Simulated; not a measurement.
# TbS: one candidate of a structure search, part 2 of 2

Where does this trial cell of TbS go when cell and atoms are let free?

DFT PBE, scalar-relativistic, plane waves, PAW; 4f electrons in the core of a trivalent norm-conserving potential. Earlier steps stand in the parts before.

**5. Final relaxation**

The end of the coarse run is made exact in the group found at a tolerance of 0.06 Å and reduced to its primitive cell.

The input, input.yaml:

```yaml
crystal:
  lattice:
    - [4.4591805054, 0.0, 0.0]
    - [-2.2295902527, 3.8617635977, 0.0]
    - [0.0, 0.0, 6.405769912]
  atoms:
    - { symbol: Tb, position: [0.0, 0.0, 0.7720672133] }
    - { symbol: Tb, position: [0.0, 0.0, 0.2279327867] }
    - { symbol: S, position: [0.3333333333, 0.6666666667, 0.0] }
    - { symbol: S, position: [0.6666666667, 0.3333333333, 0.0] }
basis:
  ecutwfc: 690
kpoints:
  mp_grid: { grid: [12, 12, 8] }
hamiltonian:
  xc: pbe
  pseudopotentials:
    kind: paw
    paw: { Tb: "pseudopotentials/pbe/nc/lanthanide_3plus/Tb.nc.paw" }
scf:
  occupations: { method: gaussian, width: 0.1 }
output:
  forces: true
  stress: true
  eigenvalues: true
  write_density: true
  write_potential: true
  elf: true
  volumetric_format: npy
relax:
  adjacent_minimum: "off"
  f_tol: 0.01
  max_steps: 80
  cell: { stress_tol: 0.05 }
```

Command:

```console
$ dft run input.yaml --threads 1 --pin off --max-ram 2560MiB --backend cpu --events-out ev --progress --plain --runs-dir out
```

The log of the run:

```text
Warning: RAYON_NUM_THREADS=1 ignored (pool sized by the plan → 1); use --threads N
Tb: read from a norm-conserving record beside PAW files; such a site has no one-centre terms, and under a hybrid no exact exchange with its core (scaled_semilocal), whatever hamiltonian.pseudopotentials.frozen_core_exchange says
Engine: dft, x86_64-unknown-linux-gnu
Pseudopotentials: kind: paw
Pseudopotential: Tb, nc, valence charge 11, recommended cutoff 680.284656 eV (normal), <dir>
Pseudopotential: S, paw, valence charge 6, recommended cutoff 420 eV (normal), S.paw
Functional definition: PBE
  parameter kappa = 0.804
  parameter beta = 0.06672455060314922
  exchange = pbe_x(kappa = kappa, mu = beta*pi^2/3)
  correlation = pbe_c(beta = beta)
Crystal: 4 atoms, lattice volume = 110.309 Å³
Basis set: ecut = 690 eV, 4539 PW (Γ), exchange–correlation on 80×80×120 points (8 copies of the dense FFT grid, shifted against one another)
Bands: 21, of which v1, the nominal top of the filled ones, is band 17 counted from 1 (16 counted from 0)
Symmetry: 24 space group operations
Space group: P6/mmm (ITA 191), of the structure as read, at distance tolerance 4.8e-5 Å
k-points: 95 of 1152
Non-local potential: Tb, projectors of the file, l = 0: 2, l = 1: 2, l = 2: 2, l = 3: 1
Non-local potential: S, projectors of the file, l = 0: 2, l = 1: 2, l = 2: 2
PAW form: soft (Blöchl's): semilocal exchange-correlation on the pseudo side does not see the compensation charge
PAW one-centre angular grid: S, 110 points (default); XC on 64 Gauss nodes
Initial density: superposition of atomic densities (chi_scale 0.1, normalization cell)
Initial wavefunctions: pseudopotential atomic-orbital guess
Functional: x = pbe(κ = 0.804, μ = 0.2195149727645171), c = pbe(β = 0.06672455060314922)
SCF iter   1: F=—  HF=-4128.564877 eV  |F-HF|=—  |Δ(HF+E_count)|=         —  Δρ=3.62e-2  dr2=5.49e0  ethr=3.10e-3  ⟨swp⟩=6.8  Hψ=9713  notcnv=0
preconditioner: auto → Kerker (q_TF=auto, 2.242 Å⁻¹)  [metal: Δε(μ)=0.007 eV  Ē_g=6.154 eV  σ=0.100 eV  W_gap=0.04  n_scr=22 (ndim 8)  ℏωp=13.8 eV  f_vac=0.000  D(μ)=2.77/eV (n_scr^D=22)]
SCF iter   2: F=—  HF=-4127.814189 eV  |F-HF|=—  |Δ(HF+E_count)|=   7.51e-1  Δρ=1.91e-2  dr2=1.55e0  ethr=3.10e-3  ⟨swp⟩=3.0  Hψ=3855  notcnv=0  defer=10
SCF iter   3: F=—  HF=-4127.556660 eV  |F-HF|=—  |Δ(HF+E_count)|=   2.58e-1  Δρ=5.34e-3  dr2=9.41e-2  ethr=3.10e-3  ⟨swp⟩=3.2  Hψ=3280  notcnv=0  defer=10
SCF iter   4: F=—  HF=-4127.548176 eV  |F-HF|=—  |Δ(HF+E_count)|=   8.48e-3  Δρ=1.42e-3  dr2=3.61e-3  ethr=2.77e-4  ⟨swp⟩=2.3  Hψ=3656  notcnv=0  defer=6
SCF iter   5: F=—  HF=-4127.549015 eV  |F-HF|=—  |Δ(HF+E_count)|=   8.39e-4  Δρ=3.71e-4  dr2=3.48e-4  ethr=1.06e-5  ⟨swp⟩=2.5  Hψ=3579  notcnv=0  defer=6
SCF iter   6: F=—  HF=-4127.549009 eV  |F-HF|=—  |Δ(HF+E_count)|=   5.97e-6  Δρ=1.28e-4  dr2=3.32e-5  ethr=1.02e-6  ⟨swp⟩=2.2  Hψ=2840  notcnv=0  defer=6
SCF iter   7: F=—  HF=-4127.549041 eV  |F-HF|=—  |Δ(HF+E_count)|=   3.18e-5  Δρ=2.25e-5  dr2=8.30e-7  ethr=9.77e-8  ⟨swp⟩=2.2  Hψ=2945  notcnv=0  defer=5
SCF iter   8: F=—  HF=-4127.549042 eV  |F-HF|=—  |Δ(HF+E_count)|=   5.87e-7  Δρ=5.57e-6  dr2=1.08e-7  ethr=2.94e-10  ⟨swp⟩=15.6  Hψ=18989  notcnv=0
SCF iter   9: F=-4127.549042 eV  HF=-4127.549042 eV  |F-HF|=1.35e-9  |Δ(HF+E_count)|=   1.21e-8  Δρ=1.32e-6  dr2=4.70e-9  ethr=2.94e-10  ⟨swp⟩=9.4  Hψ=13539  notcnv=0
SCF 1 converged in 9 iterations: F = -4127.549042 eV  dr2 = 4.70e-9
relax step   1: F+E_penalty+E_count = -4127.54904181 eV  Δ(F+E_penalty+E_count) = +0.000e0 eV  max|allowed force component| = 1.400e-1 eV/Å  Δτ_max = 0.0000 Å  P = +0.035 GPa  Ω = 110.309 Å³  (9 SCF iters, dr2 threshold 1.00e-7 eV, accepted)
Crystal: 4 atoms, lattice volume = 111.126 Å³
Basis set: ecut = 690 eV, 4611 PW (Γ), exchange–correlation on 80×80×120 points (8 copies of the dense FFT grid, shifted against one another)
Initial density: handed on by an earlier stage of this run
Initial wavefunctions: those handed on with the density
iter 1 solved again at ethr=3.81e-5 eV; its pass at ethr=3.10e-3 eV (dr2=1.30e-2 eV) is discarded
SCF iter   1: F=—  HF=-4127.546691 eV  |F-HF|=—  |Δ(HF+E_count)|=         —  Δρ=2.01e-3  dr2=1.27e-2  ethr=3.81e-5  ⟨swp⟩=2.0  Hψ=13364  notcnv=0
preconditioner: auto → Kerker (q_TF=auto, 2.240 Å⁻¹)  [metal: Δε(μ)=0.009 eV  Ē_g=6.680 eV  σ=0.100 eV  W_gap=0.05  n_scr=22 (ndim 8)  ℏωp=14.6 eV  f_vac=0.000  D(μ)=3.58/eV (n_scr^D=22)]
SCF iter   2: F=—  HF=-4127.545212 eV  |F-HF|=—  |Δ(HF+E_count)|=   1.48e-3  Δρ=1.07e-3  dr2=4.43e-3  ethr=3.73e-5  ⟨swp⟩=1.4  Hψ=2067  notcnv=0
SCF iter   3: F=—  HF=-4127.544382 eV  |F-HF|=—  |Δ(HF+E_count)|=   8.30e-4  Δρ=2.51e-4  dr2=4.73e-4  ethr=1.30e-5  ⟨swp⟩=1.8  Hψ=2286  notcnv=0
SCF iter   4: F=—  HF=-4127.544319 eV  |F-HF|=—  |Δ(HF+E_count)|=   6.33e-5  Δρ=1.53e-4  dr2=3.81e-5  ethr=1.39e-6  ⟨swp⟩=2.1  Hψ=2707  notcnv=0
SCF iter   5: F=—  HF=-4127.544336 eV  |F-HF|=—  |Δ(HF+E_count)|=   1.68e-5  Δρ=3.04e-5  dr2=2.09e-6  ethr=1.12e-7  ⟨swp⟩=2.1  Hψ=2954  notcnv=0
SCF iter   6: F=-4127.544336 eV  HF=-4127.544336 eV  |F-HF|=5.67e-8  |Δ(HF+E_count)|=   7.14e-8  Δρ=7.71e-6  dr2=1.69e-7  ethr=1.18e-9  ⟨swp⟩=15.1  Hψ=18650  notcnv=0
SCF 2 converged in 6 iterations: F = -4127.544336 eV  dr2 = 1.69e-7
relax step   2: F+E_penalty+E_count = -4127.54433569 eV  Δ(F+E_penalty+E_count) = +4.706e-3 eV  max|allowed force component| = 3.525e-1 eV/Å  Δτ_max = 0.0334 Å  P = +0.427 GPa  Ω = 111.126 Å³  energy of the carried Pulay correction = -2.701e-5 eV  (6 SCF iters, dr2 threshold 4.00e-7 eV, rejected (line search))
Crystal: 4 atoms, lattice volume = 110.771 Å³
Basis set: ecut = 690 eV, 4599 PW (Γ), exchange–correlation on 80×80×120 points (8 copies of the dense FFT grid, shifted against one another)
iter 1 solved again at ethr=8.81e-6 eV; its pass at ethr=3.10e-3 eV (dr2=3.00e-3 eV) is discarded
SCF iter   1: F=—  HF=-4127.552603 eV  |F-HF|=—  |Δ(HF+E_count)|=         —  Δρ=1.22e-3  dr2=2.98e-3  ethr=8.81e-6  ⟨swp⟩=2.5  Hψ=13037  notcnv=0
preconditioner: auto → Kerker (q_TF=auto, 2.241 Å⁻¹)  [metal: Δε(μ)=0.016 eV  Ē_g=6.808 eV  σ=0.100 eV  W_gap=0.09  n_scr=22 (ndim 8)  ℏωp=14.8 eV  f_vac=0.000  D(μ)=3.05/eV (n_scr^D=22)]
SCF iter   2: F=—  HF=-4127.552246 eV  |F-HF|=—  |Δ(HF+E_count)|=   3.57e-4  Δρ=6.70e-4  dr2=1.14e-3  ethr=8.76e-6  ⟨swp⟩=1.0  Hψ=1999  notcnv=0
SCF iter   3: F=—  HF=-4127.552031 eV  |F-HF|=—  |Δ(HF+E_count)|=   2.15e-4  Δρ=1.12e-4  dr2=5.42e-5  ethr=3.35e-6  ⟨swp⟩=2.3  Hψ=2628  notcnv=0
SCF iter   4: F=—  HF=-4127.552026 eV  |F-HF|=—  |Δ(HF+E_count)|=   4.16e-6  Δρ=6.34e-5  dr2=5.45e-6  ethr=1.59e-7  ⟨swp⟩=2.3  Hψ=2887  notcnv=0
SCF iter   5: F=—  HF=-4127.552023 eV  |F-HF|=—  |Δ(HF+E_count)|=   3.29e-6  Δρ=1.30e-5  dr2=5.74e-7  ethr=1.60e-8  ⟨swp⟩=2.1  Hψ=2717  notcnv=0
SCF iter   6: F=—  HF=-4127.552047 eV  |F-HF|=—  |Δ(HF+E_count)|=   2.38e-5  Δρ=3.90e-6  dr2=3.37e-8  ethr=1.69e-9  ⟨swp⟩=2.4  Hψ=3073  notcnv=0
SCF iter   7: F=—  HF=-4127.552047 eV  |F-HF|=—  |Δ(HF+E_count)|=   1.84e-9  Δρ=7.82e-7  dr2=8.27e-10  ethr=9.90e-11  ⟨swp⟩=2.1  Hψ=3159  notcnv=0
SCF iter   8: F=—  HF=-4127.552047 eV  |F-HF|=—  |Δ(HF+E_count)|=  4.60e-10  Δρ=1.95e-7  dr2=6.47e-11  ethr=2.43e-12  ⟨swp⟩=2.6  Hψ=3265  notcnv=0
SCF iter   9: F=-4127.552047 eV  HF=-4127.552047 eV  |F-HF|=1.82e-12  |Δ(HF+E_count)|=  9.09e-12  Δρ=4.65e-8  dr2=5.57e-12  ethr=1.00e-12  ⟨swp⟩=8.3  Hψ=11165  notcnv=0
SCF 3 converged in 9 iterations: F = -4127.552047 eV  dr2 = 5.57e-12
relax step   3: F+E_penalty+E_count = -4127.55204693 eV  Δ(F+E_penalty+E_count) = -3.005e-3 eV  max|allowed force component| = 4.904e-3 eV/Å  Δτ_max = 0.0096 Å  P = +0.032 GPa  Ω = 110.771 Å³  energy of the carried Pulay correction = -1.530e-5 eV  (9 SCF iters, accepted)
Initial wavefunctions: pseudopotential atomic-orbital guess (no wavefunctions were taken with the density)
iter 1 solved again at ethr=2.86e-7 eV; its pass at ethr=3.10e-3 eV (dr2=9.72e-5 eV) is discarded
SCF iter   1: F=—  HF=-4127.552040 eV  |F-HF|=—  |Δ(HF+E_count)|=         —  Δρ=4.56e-6  dr2=2.72e-9  ethr=2.86e-7  ⟨swp⟩=4.7  Hψ=15962  notcnv=0
eigensolver tolerance schedule: the retry pair's looser diagonalisation over-reported the residual by 35693.01 of it (diagonalisation noise at an unbounded share of the residual, at the tolerance the schedule requests for it); recorded, not acted on — ethr = c·dr2/N_el stays at c = 1.0e-1
preconditioner: auto → Kerker (q_TF=auto, 2.241 Å⁻¹)  [metal: Δε(μ)=0.004 eV  Ē_g=6.678 eV  σ=0.100 eV  W_gap=0.02  n_scr=22 (ndim 8)  ℏωp=14.6 eV  f_vac=0.000  D(μ)=3.08/eV (n_scr^D=22)]
SCF iter   2: F=—  HF=-4127.552064 eV  |F-HF|=—  |Δ(HF+E_count)|=   2.40e-5  Δρ=2.23e-6  dr2=8.63e-10  ethr=8.01e-12  ⟨swp⟩=5.0  Hψ=6383  notcnv=0
SCF iter   3: F=—  HF=-4127.552064 eV  |F-HF|=—  |Δ(HF+E_count)|=   2.10e-9  Δρ=1.24e-6  dr2=1.63e-10  ethr=2.54e-12  ⟨swp⟩=2.2  Hψ=2712  notcnv=0
SCF iter   4: F=-4127.552064 eV  HF=-4127.552064 eV  |F-HF|=1.82e-12  |Δ(HF+E_count)|=  9.85e-10  Δρ=9.76e-8  dr2=3.46e-12  ethr=1.00e-12  ⟨swp⟩=9.9  Hψ=12796  notcnv=0
SCF 4 converged in 4 iterations: F = -4127.552064 eV  dr2 = 3.46e-12
relax step   4: F+E_penalty+E_count = -4127.55206390 eV  Δ(F+E_penalty+E_count) = -1.697e-5 eV  max|allowed force component| = 4.909e-3 eV/Å  Δτ_max = 0.0000 Å  P = +0.033 GPa  Ω = 110.771 Å³  stress off target by 3.46e-2 GPa  SCF on the basis re-selected at this cell (its energy is not comparable with the rows above)  (4 SCF iters)
basis re-selected at this cell: Δ(F+E_penalty+E_count) = -1.697e-5 eV, ΔP = +0.001 GPa vs the last step (what re-selecting the basis moved, of the pressure what is left beyond the Pulay correction that the steps carried, after the strain that the cell walked since its last selection, with what the two solves' SCF thresholds leave and, on support functions, any second-order correction that the steps lacked; it is no measure of the basis error at this ecutwfc). This SCF's stress stands 3.46e-2 GPa from its target on what of the cell is left free (relax.cell.stress_tol is 5.00e-2 GPa) and its largest allowed force component is 4.91e-3 eV/Å (relax.f_tol is 1.00e-2 eV/Å): within both
SCF converged after 4 iterations
Free energy (F): -4127.552064 eV
Harris-Foulkes:  -4127.552064 eV  (|F-HF|=1.82e-12)
Internal energy: -4127.536687 eV  (E = F + TS)
E sigma→0 (E₀):  -4127.544375 eV
Entropy (-TS):   -0.015377 eV (-3.844 meV/atom)
Fermi energy:    8.507720 eV
--- Per-component energies (eV) ---
  E_band       = -275.953598
  E_kinetic    = 777.036519
  E_local      = -1860.849583  (includes V_loc(G=0)·N_el)
  E_nonlocal   = 120.617226
  E_hartree    = 634.308000
  E_xc         = -782.097016
  E_vxc        = -571.337096  (∫ρ·V_xc dr)
  E_paw        = -1200.659961  (= ΣΔE_a)
  E_vpaw       = -10.036606  (= ΣTr[D̂ρ^β])
  E_aug_tail   = 0.000001  (compensation charges beyond the density's cutoff)
  E_ewald      = -1815.891873
  E_smearing   = -0.015377  (= −TS)
  E_closure    = 0.000000  (closes the sum)
  Σ components = -4127.552064   (vs F -4127.552064, Δ=0.00e0)
--- Forces (eV/Å), atoms counted from 1 ---
  atom   1  Tb     0.00000000    -0.00000000     0.00490860
  atom   2  Tb     0.00000000     0.00000000    -0.00490860
  atom   3  S     -0.00000000    -0.00000000     0.00000000
  atom   4  S      0.00000000    -0.00000000    -0.00000000
  max |Σ_I F_I| component: 2.23e-17 eV/Å
--- Stress (GPa, compression-positive) ---
        0.034639      -0.000000       0.000000
       -0.000000       0.034639       0.000000
        0.000000       0.000000       0.029623
  P = ⅓ Tr σ = 0.0330 GPa (0.330 kbar)
--- Band table (eV; the first three rows and the last of 95) ---
  k-point 0: bands = ["-38.0629", "-37.9311", "-15.3876", "-14.8032", "-14.8032", "-14.6200", "-14.6200", "-14.0414", "-6.8267", "-2.3242", "2.4106", "2.4106", "2.7003", "5.5679", "5.5679", "6.5709", "7.0051", "8.0096", "9.6667", "9.6667", "11.7152"]
  k-point 1: bands = ["-38.0612", "-37.9328", "-15.3637", "-14.8005", "-14.8005", "-14.6229", "-14.6229", "-14.0718", "-6.8243", "-2.3241", "2.4118", "2.4118", "2.6695", "5.5820", "5.5820", "6.7289", "7.0011", "8.1099", "9.6171", "9.6171", "11.6585"]
  k-point 2: bands = ["-38.0569", "-37.9372", "-15.3012", "-14.7934", "-14.7934", "-14.6303", "-14.6303", "-14.1500", "-6.8186", "-2.3238", "2.4146", "2.4146", "2.5995", "5.6167", "5.6167", "6.9914", "7.1570", "8.3784", "9.5091", "9.5091", "11.5252"]
  k-point 94: bands = ["-38.0479", "-37.9423", "-15.1542", "-14.8579", "-14.8579", "-14.6843", "-14.6843", "-14.2699", "-5.1428", "-5.1428", "1.5834", "4.5479", "4.5479", "5.3909", "5.3909", "9.3422", "9.3422", "9.3523", "9.8575", "10.1451", "10.5550"]
--- Relaxed structure (3 steps of the walk, 2 accepted, 1 SCFs on fresh bases) ---
  F+E_penalty+E_count = -4127.55206390 eV   max|allowed force component| = 4.909e-3 eV/Å   (the final SCF, on the basis selected at the relaxed cell)
  cell:  # Å, volume = 110.7712 Å³
    - [4.477311918253067, 0.0, -1.1326103915432828e-20]
    - [-2.2386559591265334, 3.8774658618739912, 5.663051957716724e-21]
    - [-1.6270347341658788e-20, 5.144831146112347e-34, 6.380602800121492]
  atoms:
    - { symbol: Tb, position: [-3.981647395568639e-20, 5.610574372589166e-35, 0.7735651295612158] }
    - { symbol: Tb, position: [3.981647395568636e-20, -1.0389952541831791e-35, 0.2264348704387842] }
    - { symbol: S, position: [0.3333333333333333, 0.6666666666666666, -5.048230533061903e-36] }
    - { symbol: S, position: [0.6666666666666666, 0.3333333333333333, 4.890056499420716e-36] }
```

Run time: 2.1 min. Hardware: 1 thread of Intel Xeon at 2.70GHz, shared host; peak memory 0.69 GiB.

Relaxation path:

| step | E - E(step 1) (eV/cell) | largest force component (eV/Å) | pressure (GPa) | volume (Å³) |
| --- | --- | --- | --- | --- |
| 1 | 0.0000 | 0.1400 | 0.03 | 110.31 |
| 2 | 0.0047 | 0.3525 | 0.43 | 111.13 |
| 3 | -0.0030 | 0.0049 | 0.03 | 110.77 |
| 4 | -0.0030 | 0.0049 | 0.03 | 110.77 |

Step 1 is the start. Step 4 repeats the geometry before it on a plane-wave basis chosen anew for that cell, so its energy need not be comparable with the rows above. Step 2 was tried and not accepted.

|  | before | after | change |
| --- | --- | --- | --- |
| a (Å) | 4.459 | 4.477 | +0.4 % |
| b (Å) | 4.459 | 4.477 | +0.4 % |
| c (Å) | 6.406 | 6.381 | -0.4 % |
| volume (Å³/atom) | 27.58 | 27.69 | +0.4 % |
| shortest distance (Å) | 2.575 | 2.585 | +0.4 % |
| space group (0.01 Å) | P6/mmm | P6/mmm | same |

Forces and stress were held to the start's 24 operations: a distortion of lower symmetry was not tested.

Density in a lattice plane of the grid's cell (edges 4.48 and 6.38 Å, at 0.000 of the third edge), which holds Tb.

Values in e/Å³, 12 rows by 8 columns:
```
1.12 0.51 0.18 0.20 0.24 0.20 0.18 0.51
2.20 2.21 0.28 0.11 0.11 0.11 0.28 2.21
0.73 2.72 0.34 0.06 0.05 0.06 0.34 2.72
2.20 1.11 0.14 0.04 0.03 0.04 0.14 1.11
0.33 0.19 0.07 0.04 0.03 0.04 0.07 0.19
0.16 0.12 0.06 0.04 0.03 0.04 0.06 0.12
0.33 0.19 0.07 0.04 0.03 0.04 0.07 0.19
2.20 1.11 0.14 0.04 0.03 0.04 0.14 1.11
0.73 2.72 0.34 0.06 0.05 0.06 0.34 2.72
2.20 2.21 0.28 0.11 0.11 0.11 0.28 2.21
1.12 0.51 0.18 0.20 0.24 0.20 0.18 0.51
0.27 0.20 0.18 0.27 0.33 0.27 0.18 0.20
```
Columns run along the first of these edges and rows up along the second, over one cell in 8 and 12 even steps from the bottom left corner. Atoms in the plane (fractional): Tb at (1.00, 0.77), Tb at (0.00, 0.23).

ELF in the same plane.

Ten even steps from '0' (0.01) to '9' (0.85):
```
4321122222221123
9862112222211268
8996101111101699
1498300111003894
0499400000004994
7997200000002799
9973100111001379
5431112333211134
4443344454443344
7766655555556667
4443344454443344
5431112333211134
9973100111001379
7997200000002799
0499400000004994
1498300111003894
8996101111101699
9862112222211268
4321122222221123
2222233222332222
```
Columns run along the first of these edges and rows up along the second, over one cell in 16 and 20 even steps from the bottom left corner. Atoms in the plane (fractional): Tb at (1.00, 0.77), Tb at (0.00, 0.23).

Both are smooth fields of the valence electrons: close to the nuclei they are not physical.

Outside the cores ELF peaks at 0.88 beside S, off the lines to its neighbours, 0.8 Å from S; 0.88 in the shell around S, 0.8 Å from S; 0.63 between the atoms, 1.7 Å from Tb.

**6. A further run, with the input changed**

The input, input.yaml:

```yaml
crystal:
  lattice:
    - [4.4773119183, 0.0, 0.0]
    - [-2.2386559591, 3.8774658619, 0.0]
    - [0.0, 0.0, 6.3806028001]
  atoms:
    - { symbol: Tb, position: [0.0, 0.0, 0.7735651296] }
    - { symbol: Tb, position: [0.0, 0.0, 0.2264348704] }
    - { symbol: S, position: [0.3333333333, 0.6666666667, 0.0] }
    - { symbol: S, position: [0.6666666667, 0.3333333333, 0.0] }
basis:
  ecutwfc: 30
kpoints:
  mp_grid: { grid: [12, 12, 8] }
hamiltonian:
  xc: pbe
  pseudopotentials:
    kind: paw
    paw: { Tb: "pseudopotentials/pbe/nc/lanthanide_3plus/Tb.nc.paw" }
scf:
  occupations: { method: gaussian, width: 0.1 }
  max_iter: 80
output:
  forces: true
  eigenvalues: true
  stress: true
```

Command:

```console
$ dft run input.yaml --threads 1 --pin off --max-ram 2560MiB --backend cpu --events-out ev --progress --plain --runs-dir out
```

The log of the run (excerpt; [...] marks lines left out):

```text
Warning: basis.ecutwfc = 30 eV is below the records' recommended 680.284656 eV, and the density's cutoff is lower with it unless basis.ecutrho_ratio is high enough to keep the records' density cutoff: compare with a run at a higher cutoff
Warning: RAYON_NUM_THREADS=1 ignored (pool sized by the plan → 1); use --threads N
Tb: read from a norm-conserving record beside PAW files; such a site has no one-centre terms, and under a hybrid no exact exchange with its core (scaled_semilocal), whatever hamiltonian.pseudopotentials.frozen_core_exchange says
[...]
[... 1 set-up line as earlier in the session ...]
[...]
  atom   3  S      0.00000000     0.00000000     0.00000000
  atom   4  S     -0.00000000     0.00000000    -0.00000000
[...]
--- Stress (GPa, compression-positive) ---
     -535.606748       0.000000      -0.000000
        0.000000    -535.606748       0.000000
       -0.000000       0.000000    -539.326175
  P = ⅓ Tr σ = -536.8466 GPa (-5368.466 kbar)
--- Band table (eV; the first three rows and the last of 95) ---
  k-point 0: bands = ["-48.9423", "-45.2972", "-9.3097", "-7.5919", "-5.7644", "-3.2783", "-2.8366", "-2.8366", "-1.2047", "-1.2047", "5.5488", "5.5488", "7.0762", "8.9979", "9.8239", "9.8239", "12.2598", "14.5696", "14.6906", "14.6906", "18.9772"]
[...]
```

Run time: 1.5 s. Hardware: 1 thread of Intel Xeon at 2.70GHz, shared host; peak memory 0.25 GiB.

**7. Can this result be trusted?**

The program finished normally, with warnings (cutoff below recommended, mixed paw set). It gives a pressure of -537 GPa and a largest force of 5.0 eV/Å, far from the sound run.

The suspect setting: basis.ecutwfc is 30. With so few plane waves the basis is incomplete by a wide margin. 

The way back: set basis.ecutwfc to 690.

```csv
run,ending,energy change,pressure (GPa),gap (eV),force (eV/Å),cycles,time
step 5,converged,0,0.0,0.00,0.00,-,2.1 min
altered,converged,+111.42 eV/atom,-536.8,0.00,4.99,11,1.5 s
```

Changing the cutoff moves the energy by +111.42 eV/atom, and the pressure goes from 0.0 to -536.8 GPa and the largest force goes from 0.00 to 4.99 eV/Å. The lower cutoff gives the higher energy: the smaller basis describes the state less well. The log warns that the cutoff is under what these potentials recommend, so the shift is basis error.

**8. What came out**

The summary covers parts 1 to 2. Changes of volume or cell count from the first structure of part 1.

| quantity | value |
| --- | --- |
| symmetry at the end (tolerance 0.05 Å) | space group P6/mmm (No. 191) |
| conventional cell | a = 4.477 Å, b = 4.477 Å, c = 6.381 Å, α = 90.00°, β = 90.00°, γ = 120.00° |
| volume | 27.69 Å³/atom |
| energy over the elements | -0.63 eV/atom |
| gap on the mesh | none (metal) |

In words: The space group P6/mmm (No. 191) is kept, and the volume per atom shrinks by 3.6 % from the first guess. A negative formation energy is needed for stability but isn't enough; other structures and compounds were not set against it here. No finished test with a distortion of lower symmetry is shown, so the end may be a saddle point. Spin-orbit coupling is left out for Tb. The lanthanide's 4f electrons sit in the core of its potential, so it is trivalent by construction and shows no f bands or moments.

